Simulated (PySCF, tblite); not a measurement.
# C3H6BN: diradical character

What do calculations give for the diradical character of C3H6BN (`B[CH]C(=C)[NH]`)?

Programs: tblite 0.8.0 and PySCF 2.14.0, with routines of our own; each step states its level. All values are computed. Atoms count from 0.

### 1 The system as given

11 atoms, charge 0, high-spin multiplicity 3; geometry from: distance geometry.

### 2 Geometry optimisation with GFN2-xTB, multiplicity 3

The job: settings as JSON, then the geometry in Å.

```
{"job": {"kind": "relax", "method": "GFN2-xTB"}, "charge": 0, "multiplicity": 3}
N     -0.875500     0.530200     1.755100
C     -0.639600    -0.042300     0.449000
C     -1.544800     0.300600    -0.472000
C      0.475500    -0.918400     0.131800
B      1.866600    -0.297600    -0.073300
H     -0.598400     1.527800     1.836500
H     -2.381000     0.952700    -0.249700
H     -1.453300    -0.084100    -1.499200
H      0.416100    -1.964900     0.438800
H      2.052700     0.835500     0.202800
H      2.681700    -0.839500    -0.734800
```

Launch:

```console
$ OMP_NUM_THREADS=1 python exch_run.py task.json out
```

One launch serves the whole session: the jobs run in the order shown.

Output:

```text
step      E/eV     max force
  0    -365.11223    4.109
  1    -365.38439    2.070
  2    -365.51023    1.182
  3    -365.61201    1.077
  4    -365.68526    0.978
  5    -365.74414    0.833
  6    -365.77660    0.877
  7    -365.85675    1.079
  8    -365.90957    1.251
  9    -365.96196    0.861
 10    -365.99197    0.676
 11    -366.01762    0.771
 12    -366.04177    0.589
 13    -366.07577    0.414
 14    -366.09537    0.341
 15    -366.11132    0.381
 16    -366.12100    0.293
 17    -366.12974    0.269
 18    -366.13825    0.260
 19    -366.14605    0.283
 20    -366.14244    0.896
 21    -366.15461    0.211
 22    -366.15753    0.154
 23    -366.16356    0.146
 24    -366.16660    0.135
 25    -366.17061    0.140
 26    -366.17364    0.131
 27    -366.17627    0.145
 28    -366.17806    0.122
 29    -366.17938    0.085
 30    -366.18034    0.075
 31    -366.18128    0.081
 32    -366.18242    0.095
 33    -366.18378    0.100
 34    -366.18514    0.099
 35    -366.18627    0.087
 36    -366.18740    0.089
 37    -366.18871    0.119
 38    -366.19010    0.120
 39    -366.19153    0.118
 40    -366.19281    0.102
 41    -366.19380    0.075
 42    -366.19472    0.090
 43    -366.19610    0.105
 44    -366.19901    0.151
 45    -366.20522    0.200
 46    -366.21070    0.333
 47    -366.21613    0.249
 48    -366.22093    0.347
 49    -366.22514    0.191
 50    -366.22796    0.179
 51    -366.23182    0.216
 52    -366.23896    0.220
 53    -366.24262    0.161
 54    -366.24687    0.242
 55    -366.25247    0.349
 56    -366.26318    0.563
 57    -366.28138    0.621
 58    -366.30318    0.474
 59    -366.30749    0.692
 60    -366.32657    0.329
 61    -366.33350    0.288
 62    -366.33805    0.198
 63    -366.34289    0.186
 64    -366.34576    0.214
 65    -366.34876    0.201
 66    -366.35220    0.177
 67    -366.35550    0.190
 68    -366.35701    0.215
 69    -366.35898    0.151
 70    -366.36403    0.180
 71    -366.36730    0.177
 72    -366.36960    0.126
 73    -366.37103    0.097
 74    -366.37189    0.078
 75    -366.37263    0.091
 76    -366.37319    0.073
 77    -366.37364    0.066
 78    -366.37399    0.052
 79    -366.37431    0.048
 80    -366.37467    0.065
 81    -366.37506    0.070
 82    -366.37536    0.049
 83    -366.37553    0.030
 84    -366.37563    0.030
 85    -366.37572    0.040
 86    -366.37581    0.033
 87    -366.37588    0.019
```

Step by step: (not every step is listed)

```tsv
step	energy from step 0 (eV)	largest force (eV/Å)
0	0.0000	4.1087
1	-0.2722	2.0704
2	-0.3980	1.1824
3	-0.4998	1.0766
4	-0.5730	0.9775
5	-0.6319	0.8329
6	-0.6644	0.8767
7	-0.7445	1.0791
8	-0.7973	1.2507
15	-0.9991	0.3814
22	-1.0453	0.1543
29	-1.0671	0.0851
36	-1.0752	0.0894
43	-1.0839	0.1052
50	-1.1157	0.1786
57	-1.1692	0.6212
64	-1.2335	0.2136
71	-1.2551	0.1775
78	-1.2618	0.0519
82	-1.2631	0.0488
83	-1.2633	0.0304
84	-1.2634	0.0301
85	-1.2635	0.0398
86	-1.2636	0.0329
87	-1.2636	0.0186
```

Close pairs (by a distance rule), those that changed most:

```tsv
bond	before (Å)	after (Å)	change (Å)
N0–C1	1.445	1.320	-0.126
C1–C2	1.336	1.406	+0.070
C3–B4	1.537	1.508	-0.029
C2–H7	1.101	1.076	-0.025
N0–H5	1.039	1.019	-0.020
C1–C3	1.453	1.440	-0.014
B4–H9	1.181	1.168	-0.013
B4–H10	1.181	1.172	-0.009
```

The end geometry stands in the next job.

### 3 Geometry optimisation at PBE0-D3(BJ)/def2-SVP, multiplicity 3

The job: settings as JSON, then the geometry in Å.

```
{"job": {"kind": "geom", "xc": "PBE0", "basis": "def2-SVP", "d3": "d3bj", "grid": 1, "mult": 3}, "charge": 0, "multiplicity": 3}
N     -0.194265     1.212190     1.141256
C     -0.491966     0.245831     0.293034
C     -1.802868     0.002755    -0.154788
C      0.591998    -0.564950    -0.196703
B      2.047729    -0.408180     0.165639
H     -1.010631     1.733039     1.457380
H     -2.620464     0.618364     0.181082
H     -2.025283    -0.780118    -0.857938
H      0.279864    -1.331223    -0.898063
H      2.367945    -0.055211     1.232010
H      2.868790    -0.667157    -0.629838
```

Output:

```text
step   0  E = -197.01554900  max force = 0.017572
step   1  E = -197.01885062  max force = 0.006690
step   2  E = -197.01891531  max force = 0.002465
step   3  E = -197.01922785  max force = 0.001293
step   4  E = -197.01933817  max force = 0.002339
step   5  E = -197.01951591  max force = 0.002098
step   6  E = -197.01963522  max force = 0.002077
step   7  E = -197.01969191  max force = 0.001048
step   8  E = -197.01970966  max force = 0.000623
step   9  E = -197.01971489  max force = 0.000345
optimisation converged
```

Wall time 37 s (1 thread of AMD EPYC 7R43, shared host); peak memory 0.4 GiB.

The steps of the relaxation:

```tsv
step	energy from step 0 (eV)	largest force component (eV/Å)
0	0.0000	0.9036
1	-0.0898	0.3440
2	-0.0916	0.1268
3	-0.1001	0.0665
4	-0.1031	0.1203
5	-0.1079	0.1079
6	-0.1112	0.1068
7	-0.1127	0.0539
8	-0.1132	0.0320
9	-0.1134	0.0177
```

Close pairs (by a distance rule), those that changed most:

```tsv
bond	before (Å)	after (Å)	change (Å)
B4–H10	1.172	1.210	+0.038
B4–H9	1.168	1.204	+0.036
C3–B4	1.508	1.539	+0.030
N0–C1	1.320	1.340	+0.021
C2–H7	1.076	1.092	+0.017
C2–H6	1.077	1.093	+0.016
C3–H8	1.085	1.097	+0.013
C1–C2	1.406	1.417	+0.010
```

The final coordinates are the input of the step that follows.

```tsv
at the end point	value
point group (found at 0.08 Å tolerance)	Cs
dipole moment (D)	n/a
⟨S²⟩	2.045
```

### 4 Relaxing the molecule at PBE0-D3(BJ)/def2-SVP, multiplicity 1 (broken symmetry allowed)

The job: settings as JSON, then the geometry in Å.

```
{"job": {"kind": "geom", "xc": "PBE0", "basis": "def2-SVP", "d3": "d3bj", "grid": 1, "mult": 1, "from_first": true, "bs": true}, "charge": 0, "multiplicity": 1}
N     -0.205820     1.161362     1.237495
C     -0.493787     0.247586     0.300082
C     -1.814545     0.017777    -0.158586
C      0.596173    -0.520886    -0.250864
B      2.074766    -0.402569     0.157778
H     -1.076690     1.622851     1.526626
H     -2.652037     0.589903     0.249971
H     -2.029278    -0.730862    -0.924303
H      0.297540    -1.242417    -1.021630
H      2.425548     0.367531     1.014432
H      2.888977    -1.104938    -0.397930
```

Output:

```text
step   0  E = -197.00310865  max force = 0.034087
step   1  E = -197.00481174  max force = 0.009963
step   2  E = -197.00474112  max force = 0.008559
step   3  E = -197.00520834  max force = 0.001977
step   4  E = -197.00520553  max force = 0.003803
step   5  E = -197.00523519  max force = 0.002051
step   6  E = -197.00524344  max force = 0.000368
optimisation converged
```

It took 29 s on 1 thread of AMD EPYC 7R43, shared host; peak memory 0.4 GiB.

Relaxation path: (the energy doesn't fall at every step)

```tsv
step	energy from step 0 (eV)	largest force component (eV/Å)
0	0.0000	1.7528
1	-0.0463	0.5123
2	-0.0444	0.4401
3	-0.0571	0.1017
4	-0.0571	0.1956
5	-0.0579	0.1055
6	-0.0581	0.0189
```

Distances of close pairs at the start and the end, largest changes first:

```tsv
bond	before (Å)	after (Å)	change (Å)
C1–C3	1.443	1.485	+0.042
N0–C1	1.340	1.303	-0.037
C1–C2	1.417	1.426	+0.009
N0–H5	1.027	1.026	-0.002
C3–B4	1.539	1.537	-0.001
B4–H10	1.210	1.210	-0.000
C2–H6	1.093	1.094	+0.000
C3–H8	1.097	1.097	+0.000
```

Where it ended (Å):

```tsv
atom	x (Å)	y (Å)	z (Å)
N0	-0.2284	1.1789	1.2320
C1	-0.5053	0.2828	0.3269
C2	-1.8186	0.0134	-0.1575
C3	0.6085	-0.5150	-0.2455
B4	2.0893	-0.4153	0.1544
H5	-1.0935	1.6433	1.5284
H6	-2.6773	0.5667	0.2333
H7	-2.0024	-0.7440	-0.9227
H8	0.2962	-1.2284	-1.0186
H9	2.4503	0.3404	1.0198
H10	2.8921	-1.1174	-0.4174
```

```tsv
at the end point	value
dipole moment (D)	n/a
⟨S²⟩	1.006
```

### 5 Diradical character: CASSCF and SC-NEVPT2/def2-SVP (2,2), geometry of multiplicity 3

Settings changed since step 4:

```diff
@@ -1,2 +1,2 @@
-{"job": {"kind": "geom", "xc": "PBE0", "basis": "def2-SVP", "d3": "d3bj", "grid": 1, "mult": 1, "from_first": true, "bs": true}, "charge": 0, "multiplicity": 1}
+{"job": {"kind": "cas", "basis": "def2-SVP", "active": "magnetic"}, "charge": 0, "high_spin_multiplicity": 3}
 N     -0.205820     1.161362     1.237495
```

Level: CASSCF and SC-NEVPT2/def2-SVP spin states, gas phase.

Output:

```text
start orbitals: natural orbitals of the high-spin HF determinant (converged)
active space: 2 electrons in 2 orbitals, 17 closed; orbitals optimised for multiplicities 3 1
macro   0  E = -195.9191265681  dE =  0.000e+00  |g| = 2.676e-01
macro   1  E = -195.9467151572  dE = -2.759e-02  |g| = 1.340e-01
macro   2  E = -195.9522581410  dE = -5.543e-03  |g| = 1.060e-01
macro   3  E = -195.9540893887  dE = -1.831e-03  |g| = 3.160e-02
macro   4  E = -195.9543951245  dE = -3.057e-04  |g| = 1.937e-02
macro   5  E = -195.9559833338  dE = -1.588e-03  |g| = 9.440e-02
macro   6  E = -195.9530216119  step rejected
macro   7  E = -195.9567214182  dE = -7.381e-04  |g| = 1.307e-01
macro   8  E = -195.9581437582  dE = -1.422e-03  |g| = 1.382e-01
macro   9  E = -195.9604475620  dE = -2.304e-03  |g| = 6.895e-02
macro  10  E = -195.9611253161  dE = -6.778e-04  |g| = 1.380e-02
macro  11  E = -195.9611886855  dE = -6.337e-05  |g| = 8.268e-03
macro  12  E = -195.9612057241  dE = -1.704e-05  |g| = 3.000e-03
macro  13  E = -195.9612080778  dE = -2.354e-06  |g| = 1.097e-03
macro  14  E = -195.9612084417  dE = -3.639e-07  |g| = 5.318e-04
macro  15  E = -195.9612084876  dE = -4.587e-08  |g| = 1.610e-04
CASSCF converged, mean energy = -195.9612084876
2S+1 = 3  root 0  E(CAS) = -195.96690808  E(NEVPT2) = -196.57844004  occupations 1.000 1.000
2S+1 = 1  root 0  E(CAS) = -195.95550889  E(NEVPT2) = -196.56772524  occupations 1.153 0.847
2S+1 = 1  root 1  E(CAS) = -195.71598452  E(NEVPT2) = -196.53517220  occupations 1.920 0.080
2S+1 = 1  root 2  E(CAS) = -195.67845292  E(NEVPT2) = -196.49697068  occupations 1.925 0.075
D(spin-spin) = -0.0816 cm-1, E/D = 0.069
D(spin-orbit) = 0.0000 cm-1, D(total) = -0.0816 cm-1, E/D = 0.069
```

Run time: 2.6 s. Hardware: 1 thread of AMD EPYC 7R43, shared host; peak memory 0.4 GiB.

Key values:

```tsv
quantity	value
J (CASSCF)	1251 cm⁻¹
J (NEVPT2)	1176 cm⁻¹
low less high spin (NEVPT2)	6.7 kcal/mol
diradical index y0	0.85
zero-field D	-0.082 cm⁻¹
```

Mulliken spin populations of the high-spin state:

```tsv
atom	value (e)
N0	0.20
C1	-0.01
C2	0.87
C3	0.81
B4	0.12
H5	0.00
H6	0.00
H7	0.00
H8	0.00
H9	0.00
H10	0.00
```

### 6 Diradical character: CASSCF and SC-NEVPT2/def2-SVP (4,4), geometry of multiplicity 3

Settings changed since step 5:

```diff
@@ -1,2 +1,2 @@
-{"job": {"kind": "cas", "basis": "def2-SVP", "active": "magnetic"}, "charge": 0, "high_spin_multiplicity": 3}
+{"job": {"kind": "cas", "basis": "def2-SVP", "active": "natural", "max": 8}, "charge": 0, "high_spin_multiplicity": 3}
 N     -0.205820     1.161362     1.237495
```

Method: CASSCF and SC-NEVPT2/def2-SVP spin states, gas phase.

Output:

```text
start orbitals: natural orbitals of the high-spin HF determinant (converged)
active space: 4 electrons in 4 orbitals, 16 closed; orbitals optimised for multiplicities 3 1
macro   0  E = -196.0028008390  dE =  0.000e+00  |g| = 6.342e-02
macro   1  E = -196.0038025506  dE = -1.002e-03  |g| = 1.762e-02
macro   2  E = -196.0039507571  dE = -1.482e-04  |g| = 7.400e-03
macro   3  E = -196.0039681515  dE = -1.739e-05  |g| = 3.491e-03
macro   4  E = -196.0039752307  dE = -7.079e-06  |g| = 1.298e-03
macro   5  E = -196.0039757066  dE = -4.759e-07  |g| = 5.466e-04
macro   6  E = -196.0039757936  dE = -8.702e-08  |g| = 1.498e-04
CASSCF converged, mean energy = -196.0039757936
2S+1 = 3  root 0  E(CAS) = -196.01730138  E(NEVPT2) = -196.59511403  occupations 1.908 1.001 1.000 0.091
2S+1 = 3  root 1  E(CAS) = -195.85377657  E(NEVPT2) = -196.42964416  occupations 1.313 1.254 0.995 0.438
2S+1 = 1  root 0  E(CAS) = -195.99065021  E(NEVPT2) = -196.56932384  occupations 1.904 1.087 0.918 0.091
2S+1 = 1  root 1  E(CAS) = -195.95439835  E(NEVPT2) = -196.54402604  occupations 1.910 1.063 0.948 0.079
2S+1 = 1  root 2  E(CAS) = -195.78019003  E(NEVPT2) = -196.49126605  occupations 1.839 1.184 0.919 0.058
D(spin-spin) = 0.0293 cm-1, E/D = 0.288
D(spin-orbit) = 0.0000 cm-1, D(total) = 0.0293 cm-1, E/D = 0.288
```

Wall time 1.5 s (1 thread of AMD EPYC 7R43, shared host); peak memory 0.4 GiB.

In short:

```tsv
quantity	value
J (CASSCF)	2925 cm⁻¹
J (NEVPT2)	2830 cm⁻¹
low less high spin (NEVPT2)	16.2 kcal/mol
diradical index y0	0.92
zero-field D	0.029 cm⁻¹
```

### 7 Diradical character: CASSCF and SC-NEVPT2/def2-SVP (4,4), geometry of multiplicity 3

Settings changed since step 6:

```diff
@@ -1,2 +1,2 @@
-{"job": {"kind": "cas", "basis": "def2-SVP", "active": "natural", "max": 8}, "charge": 0, "high_spin_multiplicity": 3}
+{"job": {"kind": "cas", "basis": "def2-SVP", "active": "natural", "max": 6, "thr": 0.006, "orbitals": "low"}, "charge": 0, "high_spin_multiplicity": 3}
 N     -0.205820     1.161362     1.237495
```

Level: CASSCF and SC-NEVPT2/def2-SVP spin states, gas phase.

Output:

```text
start orbitals: natural orbitals of the high-spin HF determinant (converged)
active space: 4 electrons in 4 orbitals, 16 closed; orbitals optimised for multiplicities 1
macro   0  E = -195.9878313751  dE =  0.000e+00  |g| = 1.127e-01
macro   1  E = -195.9908180542  dE = -2.987e-03  |g| = 3.314e-02
macro   2  E = -195.9912195757  dE = -4.015e-04  |g| = 1.361e-02
macro   3  E = -195.9912756063  dE = -5.603e-05  |g| = 6.182e-03
macro   4  E = -195.9912963499  dE = -2.074e-05  |g| = 2.869e-03
macro   5  E = -195.9912991670  dE = -2.817e-06  |g| = 1.347e-03
macro   6  E = -195.9912998186  dE = -6.516e-07  |g| = 4.732e-04
macro   7  E = -195.9912998884  dE = -6.978e-08  |g| = 1.801e-04
CASSCF converged, mean energy = -195.9912998884
2S+1 = 3  root 0  E(CAS) = -196.01525535  E(NEVPT2) = -196.59562961  occupations 1.909 1.001 1.000 0.090
2S+1 = 3  root 1  E(CAS) = -195.85239596  E(NEVPT2) = -196.43014494  occupations 1.325 1.250 0.996 0.429
2S+1 = 1  root 0  E(CAS) = -195.99129989  E(NEVPT2) = -196.56967409  occupations 1.905 1.103 0.902 0.090
2S+1 = 1  root 1  E(CAS) = -195.94735028  E(NEVPT2) = -196.54548986  occupations 1.909 1.103 0.910 0.079
2S+1 = 1  root 2  E(CAS) = -195.77721395  E(NEVPT2) = -196.49357966  occupations 1.835 1.222 0.887 0.056
D(spin-spin) = 0.0300 cm-1, E/D = 0.307
D(spin-orbit) = 0.0000 cm-1, D(total) = 0.0300 cm-1, E/D = 0.307
```

Run time: 1.6 s. Hardware: 1 thread of AMD EPYC 7R43, shared host; peak memory 0.4 GiB.


### 8 Diradical character: HF/def2-SVP, geometry of multiplicity 3

Settings changed since step 7:

```diff
@@ -1,2 +1,2 @@
-{"job": {"kind": "cas", "basis": "def2-SVP", "active": "natural", "max": 6, "thr": 0.006, "orbitals": "low"}, "charge": 0, "high_spin_multiplicity": 3}
+{"job": {"kind": "bs", "xc": "HF", "basis": "def2-SVP", "rks": true, "grid": 1}, "charge": 0, "high_spin_multiplicity": 3}
 N     -0.205820     1.161362     1.237495
```

With the program's defaults for keys left out, this is: HF/def2-SVP high-spin, broken-symmetry and restricted single points, gas phase.

Output:

```text
high-spin state, multiplicity 3
final grid: 88056 points
cycle   1  E = -195.8823939498  dE =  5.795e-01  |g| = 3.594e-01  |ddm| = 2.338e+00
cycle   2  E = -195.9777841481  dE = -9.539e-02  |g| = 1.758e-01  |ddm| = 5.932e-01
cycle   3  E = -195.9977519672  dE = -1.997e-02  |g| = 7.189e-02  |ddm| = 2.737e-01
cycle   4  E = -196.0056474732  dE = -7.896e-03  |g| = 3.714e-02  |ddm| = 1.227e-01
cycle   5  E = -196.0085907538  dE = -2.943e-03  |g| = 2.052e-02  |ddm| = 8.207e-02
cycle   6  E = -196.0097789921  dE = -1.188e-03  |g| = 5.289e-03  |ddm| = 7.521e-02
cycle   7  E = -196.0098276106  dE = -4.862e-05  |g| = 2.130e-03  |ddm| = 1.471e-02
cycle   8  E = -196.0098351348  dE = -7.524e-06  |g| = 9.359e-04  |ddm| = 5.508e-03
cycle   9  E = -196.0098366967  dE = -1.562e-06  |g| = 3.433e-04  |ddm| = 2.580e-03
cycle  10  E = -196.0098369035  dE = -2.068e-07  |g| = 1.316e-04  |ddm| = 9.224e-04
cycle  11  E = -196.0098369344  dE = -3.093e-08  |g| = 5.397e-05  |ddm| = 3.527e-04
cycle  12  E = -196.0098369400  dE = -5.648e-09  |g| = 1.909e-05  |ddm| = 1.645e-04
converged SCF energy = -196.0098369400

broken-symmetry state, M_S = 0, start: spins of the second site flipped
final grid: 40672 points
cycle   1  E = -195.9534063117  dE = -3.730e-02  |g| = 7.703e-02  |ddm| = 2.454e-01
cycle   2  E = -195.9655019616  dE = -1.210e-02  |g| = 4.583e-02  |ddm| = 1.505e-01
cycle   3  E = -195.9710001716  dE = -5.498e-03  |g| = 3.219e-02  |ddm| = 1.049e-01
cycle   4  E = -195.9734382528  dE = -2.438e-03  |g| = 1.968e-02  |ddm| = 8.442e-02
cycle   5  E = -195.9746311408  dE = -1.193e-03  |g| = 1.617e-02  |ddm| = 4.478e-02
cycle   6  E = -195.9761481519  dE = -1.517e-03  |g| = 1.336e-02  |ddm| = 6.501e-02
cycle   7  E = -195.9779220504  dE = -1.774e-03  |g| = 7.693e-03  |ddm| = 1.047e-01
cycle   8  E = -195.9784114403  dE = -4.894e-04  |g| = 2.800e-03  |ddm| = 6.250e-02
cycle   9  E = -195.9784567879  dE = -4.535e-05  |g| = 9.569e-04  |ddm| = 1.861e-02
cycle  10  E = -195.9784595508  dE = -2.763e-06  |g| = 3.871e-04  |ddm| = 4.433e-03
cycle  11  E = -195.9784598432  dE = -2.924e-07  |g| = 1.615e-04  |ddm| = 1.226e-03
cycle  12  E = -195.9784598948  dE = -5.161e-08  |g| = 6.323e-05  |ddm| = 9.081e-04
cycle  13  E = -195.9784599051  dE = -1.034e-08  |g| = 3.429e-05  |ddm| = 5.234e-04
cycle  14  E = -195.9784599084  dE = -3.231e-09  |g| = 1.407e-05  |ddm| = 2.401e-04
converged SCF energy = -195.9784599084

<S^2> high spin = 2.2071, broken symmetry = 1.1851
E(HS) - E(BS) = -6886.46 cm-1
J_noodleman = 6886.46 cm-1
J_unprojected = 3443.23 cm-1
J_yamaguchi = 6738.49 cm-1

restricted closed-shell singlet
final grid: 40672 points
cycle   1  E = -195.8378079899  dE = -3.008e-02  |g| = 3.572e-01  |ddm| = 1.182e+00
cycle   2  E = -195.8506371156  dE = -1.283e-02  |g| = 2.746e-01  |ddm| = 7.897e-01
cycle   3  E = -195.8682471213  dE = -1.761e-02  |g| = 2.847e-02  |ddm| = 3.145e-01
cycle   4  E = -195.8685677532  dE = -3.206e-04  |g| = 1.169e-02  |ddm| = 3.610e-02
cycle   5  E = -195.8689057093  dE = -3.380e-04  |g| = 1.586e-02  |ddm| = 5.407e-02
cycle   6  E = -195.8691738976  dE = -2.682e-04  |g| = 1.108e-02  |ddm| = 5.011e-02
cycle   7  E = -195.8694547912  dE = -2.809e-04  |g| = 5.926e-03  |ddm| = 8.130e-02
cycle   8  E = -195.8695508158  dE = -9.602e-05  |g| = 2.205e-03  |ddm| = 6.291e-02
cycle   9  E = -195.8695594072  dE = -8.591e-06  |g| = 4.842e-04  |ddm| = 1.899e-02
cycle  10  E = -195.8695600140  dE = -6.067e-07  |g| = 1.636e-04  |ddm| = 5.459e-03
cycle  11  E = -195.8695600463  dE = -3.235e-08  |g| = 5.431e-05  |ddm| = 7.118e-04
cycle  12  E = -195.8695600502  dE = -3.844e-09  |g| = 2.360e-05  |ddm| = 6.029e-04
converged SCF energy = -195.8695600502
```

Run time: 1.4 s. Hardware: 1 thread of AMD EPYC 7R43, shared host; peak memory 0.4 GiB.

The high-spin determinant is itself spin-contaminated (⟨S²⟩ 2.21 against 2.00), which the projection doesn't allow for.

Key values:

```tsv
quantity	value
J (Yamaguchi)	6738 cm⁻¹
low less high spin, projected	42.5 kcal/mol
closed shell less high spin (no spin gap: the broken-symmetry state lies far lower)	88.0 kcal/mol
```

[end of part 1 of 4]
